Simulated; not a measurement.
# HPt16 slab: single point, part 2 of 2

The task, for HPt16 slab: 8 runs in a chain (single point).

DFT PBE, scalar-relativistic, plane waves, PAW.

## (6) Single point

File input.yaml:

```yaml
crystal:
  lattice:
    - [5.54937402, 0.0, 0.0]
    - [2.77468701, 4.80589888, 0.0]
    - [0.0, 0.0, 19.79656737]
  atoms:
    - { symbol: Pt, position: [0.0, 0.0, 0.328339751] }
    - { symbol: Pt, position: [0.5, 0.0, 0.328339751] }
    - { symbol: Pt, position: [0.0, 0.5, 0.328339751] }
    - { symbol: Pt, position: [0.5, 0.5, 0.328339751] }
    - { symbol: Pt, position: [0.1666666667, 0.1666666667, 0.442779917] }
    - { symbol: Pt, position: [0.6666666667, 0.1666666667, 0.442779917] }
    - { symbol: Pt, position: [0.1666666667, 0.6666666667, 0.442779917] }
    - { symbol: Pt, position: [0.6666666667, 0.6666666667, 0.442779917] }
    - { symbol: Pt, position: [0.8333333333, 0.3333333333, 0.557220083] }
    - { symbol: Pt, position: [0.3333333333, 0.3333333333, 0.557220083] }
    - { symbol: Pt, position: [0.8333333333, 0.8333333333, 0.557220083] }
    - { symbol: Pt, position: [0.3333333333, 0.8333333333, 0.557220083] }
    - { symbol: Pt, position: [0.0, 0.0, 0.671660249] }
    - { symbol: Pt, position: [0.5, 0.0, 0.671660249] }
    - { symbol: Pt, position: [0.0, 0.5, 0.671660249] }
    - { symbol: Pt, position: [0.5, 0.5, 0.671660249] }
    - { symbol: H, position: [0.1666666667, 0.4166666667, 0.7373281992] }
scf:
  occupations: { method: gaussian, width: 0.1 }
output:
  forces: true
  stress: false
hamiltonian:
  xc: pbe
kpoints:
  mp_grid: { grid: [6, 6, 1] }
```

On the command line:

```console
$ dft run input.yaml --threads 8 --pin off --max-ram 16384MiB --backend cpu --events-out ev --progress --plain --runs-dir out
```

Standard output:

```text
Warning: RAYON_NUM_THREADS=8 ignored (pool sized by the plan → 8); use --threads N
Engine: dft, x86_64-unknown-linux-gnu
Pseudopotentials: kind: paw
Pseudopotential: Pt, paw, valence charge 18, recommended cutoff 420 eV (normal), Pt.paw
Pseudopotential: H, paw, valence charge 1, recommended cutoff 420 eV (normal), H.paw
Functional definition: PBE
  parameter kappa = 0.804
  parameter beta = 0.06672455060314922
  exchange = pbe_x(kappa = kappa, mu = beta*pi^2/3)
  correlation = pbe_c(beta = beta)
Crystal: 17 atoms, lattice volume = 527.969 Å³
Basis set: ecut = 420 eV, 10339 PW (Γ), exchange–correlation on 80×80×270 points (8 copies of the dense FFT grid, shifted against one another)
Bands: 174, of which v1, the nominal top of the filled ones, is band 145 counted from 1 (144 counted from 0)
Symmetry: 2 space group operations
Space group: Cm (ITA 8), of the structure as read, at distance tolerance 8.1e-5 Å
k-points: 13 of 36 (time reversal used)
Non-local potential: Pt, projectors of the file, l = 0: 3, l = 1: 2, l = 2: 2, l = 3: 1
Non-local potential: H, projectors of the file, l = 0: 2, l = 1: 1
PAW form: soft (Blöchl's): semilocal exchange-correlation on the pseudo side does not see the compensation charge
PAW one-centre angular grid: Pt, 590 points (default); XC on 64 Gauss nodes
PAW one-centre angular grid: H, 110 points (default); XC on 64 Gauss nodes
Initial density: superposition of atomic densities (neutral atoms: chi_scale 0, normalization atom), corrected by the library's trained network
Initial wavefunctions: pseudopotential atomic-orbital guess
Functional: x = pbe(κ = 0.804, μ = 0.2195149727645171), c = pbe(β = 0.06672455060314922)
SCF iter   1: F=—  HF=-200379.718750 eV  |F-HF|=—  |Δ(HF+E_count)|=         —  Δρ=9.34e-3  dr2=4.32e0  ethr=1.77e-3  ⟨swp⟩=7.5  Hψ=9451  notcnv=0  defer=101
preconditioner: auto → LDOS  [metal: Δε(μ)=0.019 eV  Ē_g=7.506 eV  σ=0.100 eV  W_gap=0.10  n_scr=134 (ndim 8)  ℏωp=20.5 eV  f_vac=0.481  D(μ)=23.25/eV (n_scr^D=214)  β→1.0]
SCF iter   2: F=—  HF=-200379.671125 eV  |F-HF|=—  |Δ(HF+E_count)|=   4.76e-2  Δρ=4.33e-3  dr2=1.65e-1  ethr=1.50e-3  ⟨swp⟩=1.2  Hψ=2615  notcnv=0  defer=179
SCF iter   3: F=—  HF=-200379.667837 eV  |F-HF|=—  |Δ(HF+E_count)|=   3.29e-3  Δρ=2.23e-3  dr2=2.05e-1  ethr=5.72e-5  ⟨swp⟩=3.2  Hψ=4224  notcnv=0  defer=212
SCF iter   4: F=—  HF=-200379.650023 eV  |F-HF|=—  |Δ(HF+E_count)|=   1.78e-2  Δρ=9.30e-4  dr2=1.57e-2  ethr=5.72e-5  ⟨swp⟩=2.0  Hψ=3064  notcnv=0  defer=212
SCF iter   5: F=—  HF=-200379.647952 eV  |F-HF|=—  |Δ(HF+E_count)|=   2.07e-3  Δρ=4.98e-4  dr2=4.00e-3  ethr=5.42e-6  ⟨swp⟩=2.5  Hψ=3355  notcnv=0  defer=212
SCF iter   6: F=—  HF=-200379.647577 eV  |F-HF|=—  |Δ(HF+E_count)|=   3.74e-4  Δρ=1.86e-4  dr2=1.18e-3  ethr=1.39e-6  ⟨swp⟩=2.0  Hψ=2991  notcnv=0  defer=212
SCF iter   7: F=—  HF=-200379.647524 eV  |F-HF|=—  |Δ(HF+E_count)|=   5.36e-5  Δρ=8.47e-5  dr2=1.32e-4  ethr=4.07e-7  ⟨swp⟩=1.3  Hψ=2040  notcnv=0  defer=212
SCF iter   8: F=—  HF=-200379.647546 eV  |F-HF|=—  |Δ(HF+E_count)|=   2.19e-5  Δρ=3.37e-5  dr2=2.56e-5  ethr=4.55e-8  ⟨swp⟩=2.0  Hψ=3051  notcnv=0  defer=212
SCF iter   9: F=—  HF=-200379.648280 eV  |F-HF|=—  |Δ(HF+E_count)|=   7.35e-4  Δρ=1.25e-5  dr2=1.82e-6  ethr=8.84e-9  ⟨swp⟩=1.9  Hψ=3188  notcnv=0  defer=180
SCF iter  10: F=—  HF=-200379.648281 eV  |F-HF|=—  |Δ(HF+E_count)|=   3.40e-7  Δρ=6.41e-6  dr2=6.04e-7  ethr=6.28e-10  ⟨swp⟩=2.0  Hψ=3044  notcnv=0  defer=180
SCF iter  11: F=—  HF=-200379.648281 eV  |F-HF|=—  |Δ(HF+E_count)|=   7.67e-8  Δρ=2.98e-6  dr2=1.55e-7  ethr=2.09e-10  ⟨swp⟩=2.0  Hψ=3039  notcnv=0  defer=180
SCF iter  12: F=-200379.648281 eV  HF=-200379.648281 eV  |F-HF|=8.09e-9  |Δ(HF+E_count)|=   3.14e-8  Δρ=1.14e-6  dr2=2.03e-8  ethr=3.46e-11  ⟨swp⟩=4.7  Hψ=6672  notcnv=0
SCF 1 converged in 12 iterations: F = -200379.648281 eV  dr2 = 2.03e-8
SCF converged after 12 iterations
Free energy (F): -200379.648281 eV
Harris-Foulkes:  -200379.648281 eV  (|F-HF|=8.09e-9)
Internal energy: -200379.524447 eV  (E = F + TS)
E sigma→0 (E₀):  -200379.586364 eV
Entropy (-TS):   -0.123834 eV (-7.284 meV/atom)
Fermi energy:    7.667463 eV
--- Per-component energies (eV) ---
  E_band       = -6503.419748
  E_kinetic    = 10208.817407
  E_local      = -306565.670706  (includes V_loc(G=0)·N_el)
  E_nonlocal   = 3201.089183
  E_hartree    = 148059.264188
  E_xc         = -4191.246038
  E_vxc        = -4848.138530  (∫ρ·V_xc dr)
  E_paw        = -151265.224215  (= ΣΔE_a)
  E_vpaw       = -4618.031339  (= ΣTr[D̂ρ^β])
  E_aug_tail   = 0.002102  (compensation charges beyond the density's cutoff)
  E_ewald      = 100173.443632
  E_smearing   = -0.123834  (= −TS)
  E_closure    = 0.000000  (closes the sum)
  Σ components = -200379.648281   (vs F -200379.648281, Δ=0.00e0)
--- Forces (eV/Å), atoms counted from 1 ---
  atom   1  Pt     0.02161385    -0.01247876    -0.43603942
  atom   2  Pt    -0.04245918    -0.03476408    -0.49394245
  atom   3  Pt    -0.01134374     0.00654931    -0.42510873
  atom   4  Pt     0.00887699     0.05415277    -0.49394245
  atom   5  Pt     0.00359279    -0.00770615     0.22236604
  atom   6  Pt    -0.07243016     0.04181757    -0.07513702
  atom   7  Pt     0.00847012     0.00074163     0.22236604
  atom   8  Pt     0.00860186    -0.00496629     0.28586209
  atom   9  Pt    -0.02267533     0.04458933    -0.17385333
  atom  10  Pt     0.05283903    -0.03050663    -0.40056346
  atom  11  Pt    -0.04995316    -0.00265726    -0.17385333
  atom  12  Pt     0.00976999    -0.00564071    -0.23949045
  atom  13  Pt    -0.09569809     0.05525132     0.27740876
  atom  14  Pt     0.08621805    -0.17768145     0.41599022
  atom  15  Pt    -0.42779197     0.24698581     0.03632610
  atom  16  Pt     0.19698568     0.01417370     0.41599022
  atom  17  H      0.32538618    -0.18786180     1.03559024
  max |Σ_I F_I| component: 3.09e-5 eV/Å
```

It took 13 s on 8 threads of Intel Xeon Platinum 8488C (Sapphire Rapids), shared host; peak memory 3.6 GiB.

## (7) Single point

input.yaml, as its differences from that of step 6:

```diff
@@ -22,3 +22,3 @@
     - { symbol: Pt, position: [0.5, 0.5, 0.671660249] }
-    - { symbol: H, position: [0.1666666667, 0.4166666667, 0.7373281992] }
+    - { symbol: H, position: [0.1666666667, 0.4166666667, 0.7499566512] }
 scf:
```

On the command line:

```console
$ dft run input.yaml --threads 8 --pin off --max-ram 16384MiB --backend cpu --events-out ev --progress --plain --runs-dir out
```

Standard output:

```text
Warning: RAYON_NUM_THREADS=8 ignored (pool sized by the plan → 8); use --threads N
[... 9 set-up lines as earlier in the session ...]
Crystal: 17 atoms, lattice volume = 527.969 Å³
Basis set: ecut = 420 eV, 10339 PW (Γ), exchange–correlation on 80×80×270 points (8 copies of the dense FFT grid, shifted against one another)
Bands: 174, of which v1, the nominal top of the filled ones, is band 145 counted from 1 (144 counted from 0)
[... 2 set-up lines as earlier in the session ...]
k-points: 13 of 36 (time reversal used)
[... 8 set-up lines as earlier in the session ...]
SCF iter   1: F=—  HF=-200379.583169 eV  |F-HF|=—  |Δ(HF+E_count)|=         —  Δρ=8.73e-3  dr2=3.29e0  ethr=1.77e-3  ⟨swp⟩=7.6  Hψ=9480  notcnv=0  defer=106
preconditioner: auto → LDOS  [metal: Δε(μ)=0.016 eV  Ē_g=7.454 eV  σ=0.100 eV  W_gap=0.09  n_scr=134 (ndim 8)  ℏωp=20.5 eV  f_vac=0.479  D(μ)=23.90/eV (n_scr^D=228)  β→1.0]
SCF iter   2: F=—  HF=-200379.545119 eV  |F-HF|=—  |Δ(HF+E_count)|=   3.80e-2  Δρ=4.00e-3  dr2=1.55e-1  ethr=1.14e-3  ⟨swp⟩=1.4  Hψ=2619  notcnv=0  defer=191
SCF iter   3: F=—  HF=-200379.546863 eV  |F-HF|=—  |Δ(HF+E_count)|=   1.74e-3  Δρ=2.30e-3  dr2=1.99e-1  ethr=5.37e-5  ⟨swp⟩=3.8  Hψ=4808  notcnv=0  defer=197
SCF iter   4: F=—  HF=-200379.528275 eV  |F-HF|=—  |Δ(HF+E_count)|=   1.86e-2  Δρ=8.69e-4  dr2=1.36e-2  ethr=5.37e-5  ⟨swp⟩=2.0  Hψ=3070  notcnv=0  defer=197
SCF iter   5: F=—  HF=-200379.526551 eV  |F-HF|=—  |Δ(HF+E_count)|=   1.72e-3  Δρ=4.79e-4  dr2=3.57e-3  ethr=4.70e-6  ⟨swp⟩=2.1  Hψ=3100  notcnv=0  defer=197
SCF iter   6: F=—  HF=-200379.526191 eV  |F-HF|=—  |Δ(HF+E_count)|=   3.61e-4  Δρ=1.76e-4  dr2=1.03e-3  ethr=1.24e-6  ⟨swp⟩=2.0  Hψ=3059  notcnv=0  defer=197
SCF iter   7: F=—  HF=-200379.526141 eV  |F-HF|=—  |Δ(HF+E_count)|=   4.95e-5  Δρ=8.13e-5  dr2=1.21e-4  ethr=3.56e-7  ⟨swp⟩=1.3  Hψ=2121  notcnv=0  defer=197
SCF iter   8: F=—  HF=-200379.526186 eV  |F-HF|=—  |Δ(HF+E_count)|=   4.52e-5  Δρ=2.82e-5  dr2=1.51e-5  ethr=4.19e-8  ⟨swp⟩=2.0  Hψ=2955  notcnv=0  defer=197
SCF iter   9: F=—  HF=-200379.526875 eV  |F-HF|=—  |Δ(HF+E_count)|=   6.89e-4  Δρ=1.12e-5  dr2=1.69e-6  ethr=5.23e-9  ⟨swp⟩=2.0  Hψ=3256  notcnv=0  defer=174
SCF iter  10: F=—  HF=-200379.526876 eV  |F-HF|=—  |Δ(HF+E_count)|=   1.55e-7  Δρ=6.62e-6  dr2=5.37e-7  ethr=5.86e-10  ⟨swp⟩=2.0  Hψ=2944  notcnv=0  defer=174
SCF iter  11: F=—  HF=-200379.526876 eV  |F-HF|=—  |Δ(HF+E_count)|=   1.46e-7  Δρ=2.75e-6  dr2=1.77e-7  ethr=1.86e-10  ⟨swp⟩=2.0  Hψ=3009  notcnv=0  defer=174
SCF iter  12: F=-200379.526876 eV  HF=-200379.526876 eV  |F-HF|=3.06e-9  |Δ(HF+E_count)|=   2.87e-8  Δρ=8.83e-7  dr2=9.99e-9  ethr=3.46e-11  ⟨swp⟩=4.0  Hψ=6585  notcnv=0
SCF 1 converged in 12 iterations: F = -200379.526876 eV  dr2 = 9.99e-9
SCF converged after 12 iterations
Free energy (F): -200379.526876 eV
Harris-Foulkes:  -200379.526876 eV  (|F-HF|=3.06e-9)
Internal energy: -200379.400944 eV  (E = F + TS)
E sigma→0 (E₀):  -200379.463910 eV
Entropy (-TS):   -0.125932 eV (-7.408 meV/atom)
Fermi energy:    7.668855 eV
--- Per-component energies (eV) ---
  E_band       = -6500.244472
  E_kinetic    = 10204.878470
  E_local      = -306312.465616  (includes V_loc(G=0)·N_el)
  E_nonlocal   = 3200.642636
  E_hartree    = 147935.190227
  E_xc         = -4189.931826
  E_vxc        = -4846.407323  (∫ρ·V_xc dr)
  E_paw        = -151264.736009  (= ΣΔE_a)
  E_vpaw       = -4617.257996  (= ΣTr[D̂ρ^β])
  E_aug_tail   = 0.002276  (compensation charges beyond the density's cutoff)
  E_ewald      = 100047.018898
  E_smearing   = -0.125932  (= −TS)
  E_closure    = 0.000000  (closes the sum)
  Σ components = -200379.526876   (vs F -200379.526876, Δ=0.00e0)
--- Forces (eV/Å), atoms counted from 1 ---
  atom   1  Pt     0.02292522    -0.01323588    -0.42828158
  atom   2  Pt    -0.04140879    -0.03600052    -0.50311432
  atom   3  Pt    -0.01319054     0.00761556    -0.42564806
  atom   4  Pt     0.01047297     0.05386132    -0.50311432
  atom   5  Pt     0.01451424    -0.00764330     0.23294417
  atom   6  Pt    -0.06847459     0.03953382    -0.04544828
  atom   7  Pt     0.01387641    -0.00874805     0.23294417
  atom   8  Pt     0.00802042    -0.00463059     0.28972931
  atom   9  Pt     0.01447876     0.08260478    -0.09262728
  atom  10  Pt     0.05399569    -0.03117443    -0.37430890
  atom  11  Pt    -0.06429846    -0.05384137    -0.09262728
  atom  12  Pt     0.00509233    -0.00294006    -0.22518286
  atom  13  Pt    -0.08726223     0.05038087     0.27346137
  atom  14  Pt     0.06770751    -0.09791494     0.45453847
  atom  15  Pt     0.64905293    -0.37473088     2.34775058
  atom  16  Pt     0.11865058    -0.00967895     0.45453847
  atom  17  H     -0.70415116     0.40654186    -1.59557890
  max |Σ_I F_I| component: 2.53e-5 eV/Å
```

Run time: 13 s. Hardware: 8 threads of Intel Xeon Platinum 8488C (Sapphire Rapids), shared host; peak memory 3.5 GiB.

## (8) Single point

input.yaml, as its differences from that of step 7:

```diff
@@ -22,3 +22,3 @@
     - { symbol: Pt, position: [0.5, 0.5, 0.671660249] }
-    - { symbol: H, position: [0.1666666667, 0.4166666667, 0.7499566512] }
+    - { symbol: H, position: [0.1666666667, 0.4166666667, 0.7651107935] }
 scf:
```

On the command line:

```console
$ dft run input.yaml --threads 8 --pin off --max-ram 16384MiB --backend cpu --events-out ev --progress --plain --runs-dir out
```

Standard output:

```text
[... 37 lines left out ...]
SCF 1 converged in 12 iterations: F = -200378.875459 eV  dr2 = 2.17e-8
SCF converged after 12 iterations
Free energy (F): -200378.875459 eV
Harris-Foulkes:  -200378.875459 eV  (|F-HF|=1.52e-8)
Internal energy: -200378.745674 eV  (E = F + TS)
E sigma→0 (E₀):  -200378.810566 eV
Entropy (-TS):   -0.129785 eV (-7.634 meV/atom)
Fermi energy:    7.651191 eV
--- Per-component energies (eV) ---
  E_band       = -6502.024630
  E_kinetic    = 10202.257295
  E_local      = -306021.807257  (includes V_loc(G=0)·N_el)
  E_nonlocal   = 3200.681565
  E_hartree    = 147789.305790
  E_xc         = -4188.727223
  E_vxc        = -4844.805089  (∫ρ·V_xc dr)
  E_paw        = -151264.559174  (= ΣΔE_a)
  E_vpaw       = -4616.941151  (= ΣTr[D̂ρ^β])
  E_aug_tail   = 0.002344  (compensation charges beyond the density's cutoff)
  E_ewald      = 99904.100987
  E_smearing   = -0.129785  (= −TS)
  E_closure    = -0.000000  (closes the sum)
  Σ components = -200378.875459   (vs F -200378.875459, Δ=0.00e0)
--- Forces (eV/Å), atoms counted from 1 ---
  atom   1  Pt     0.02327356    -0.01343700    -0.42142899
  atom   2  Pt    -0.03688837    -0.03284521    -0.51006276
  atom   3  Pt    -0.01267411     0.00731740    -0.42766869
  atom   4  Pt     0.01000060     0.04836887    -0.51006276
  atom   5  Pt     0.02655131    -0.00602990     0.24518076
  atom   6  Pt    -0.06051801     0.03494009     0.01625549
  atom   7  Pt     0.01849770    -0.01997916     0.24518076
  atom   8  Pt     0.00545767    -0.00315099     0.28736822
  atom   9  Pt     0.04024901     0.10217047    -0.04821030
  atom  10  Pt     0.04556126    -0.02630480    -0.34723255
  atom  11  Pt    -0.06835771    -0.08594190    -0.04821030
  atom  12  Pt     0.00048037    -0.00027734    -0.20595420
  atom  13  Pt    -0.06922119     0.03996487     0.28225680
  atom  14  Pt     0.04760115    -0.03426629     0.48117239
  atom  15  Pt     0.75094520    -0.43355842     2.95705631
  atom  16  Pt     0.05347605    -0.02409066     0.48117239
  atom  17  H     -0.77443342     0.44711934    -2.47684597
  max |Σ_I F_I| component: 3.34e-5 eV/Å
```

Run time: 13 s. Hardware: 8 threads of Intel Xeon Platinum 8488C (Sapphire Rapids), shared host; peak memory 3.5 GiB.

## (9) Single point

input.yaml, as its differences from that of step 8:

```diff
@@ -22,3 +22,3 @@
     - { symbol: Pt, position: [0.5, 0.5, 0.671660249] }
-    - { symbol: H, position: [0.1666666667, 0.4166666667, 0.7651107935] }
+    - { symbol: H, position: [0.1666666667, 0.4166666667, 0.7853163167] }
 scf:
```

On the command line:

```console
$ dft run input.yaml --threads 8 --pin off --max-ram 16384MiB --backend cpu --events-out ev --progress --plain --runs-dir out
```

Standard output:

```text
[... 36 lines left out ...]
SCF 1 converged in 11 iterations: F = -200377.917039 eV  dr2 = 8.82e-8
SCF converged after 11 iterations
Free energy (F): -200377.917039 eV
Harris-Foulkes:  -200377.917039 eV  (|F-HF|=4.69e-8)
Internal energy: -200377.781060 eV  (E = F + TS)
E sigma→0 (E₀):  -200377.849049 eV
Entropy (-TS):   -0.135979 eV (-7.999 meV/atom)
Fermi energy:    7.586771 eV
--- Per-component energies (eV) ---
  E_band       = -6516.042090
  E_kinetic    = 10200.925571
  E_local      = -305653.131865  (includes V_loc(G=0)·N_el)
  E_nonlocal   = 3200.959550
  E_hartree    = 147597.799642
  E_xc         = -4187.705861
  E_vxc        = -4843.426745  (∫ρ·V_xc dr)
  E_paw        = -151264.580601  (= ΣΔE_a)
  E_vpaw       = -4616.948470  (= ΣTr[D̂ρ^β])
  E_aug_tail   = 0.002397  (compensation charges beyond the density's cutoff)
  E_ewald      = 99727.950107
  E_smearing   = -0.135979  (= −TS)
  E_closure    = -0.000000  (closes the sum)
  Σ components = -200377.917039   (vs F -200377.917039, Δ=0.00e0)
--- Forces (eV/Å), atoms counted from 1 ---
  atom   1  Pt     0.02087007    -0.01204934    -0.41589895
  atom   2  Pt    -0.02749431    -0.02319219    -0.50666516
  atom   3  Pt    -0.00853565     0.00492806    -0.43320874
  atom   4  Pt     0.00633788     0.03540686    -0.50666516
  atom   5  Pt     0.03376841    -0.00116717     0.25850016
  atom   6  Pt    -0.04817225     0.02781226     0.11163702
  atom   7  Pt     0.01789501    -0.02866072     0.25850016
  atom   8  Pt     0.00204191    -0.00117889     0.27610150
  atom   9  Pt     0.04863744     0.09467787    -0.06691953
  atom  10  Pt     0.02407849    -0.01390172    -0.32426879
  atom  11  Pt    -0.05767472    -0.08946020    -0.06691953
  atom  12  Pt    -0.00112709     0.00065072    -0.18776677
  atom  13  Pt    -0.04064856     0.02346846     0.31793710
  atom  14  Pt     0.02370160     0.00758390     0.49371205
  atom  15  Pt     0.47212129    -0.27257936     2.47221545
  atom  16  Pt     0.00528295    -0.02431814     0.49371205
  atom  17  H     -0.47108452     0.27198077    -2.17395854
  max |Σ_I F_I| component: 4.43e-5 eV/Å
```

Run time: 13 s. Hardware: 8 threads of Intel Xeon Platinum 8488C (Sapphire Rapids), shared host; peak memory 3.5 GiB.

## (10) Results

This closing draws on all 2 parts.

```
step  energy above the lowest (eV)  gap on the mesh (eV)  time
   2                        14.025                   n/a  13 s
   3                         7.375                   n/a  14 s
   4                         3.130                   n/a  13 s
   5                         0.923                   n/a  13 s
   6                         0.000                   n/a  13 s
   7                         0.122                   n/a  13 s
   8                         0.776                   n/a  13 s
   9                         1.737                   n/a  13 s
```

**Reading.** Spin-orbit coupling is left out for Pt. Where forces pass 15 eV/Å atoms stand far too close, the PAW spheres overlap strongly and those numbers are rough.
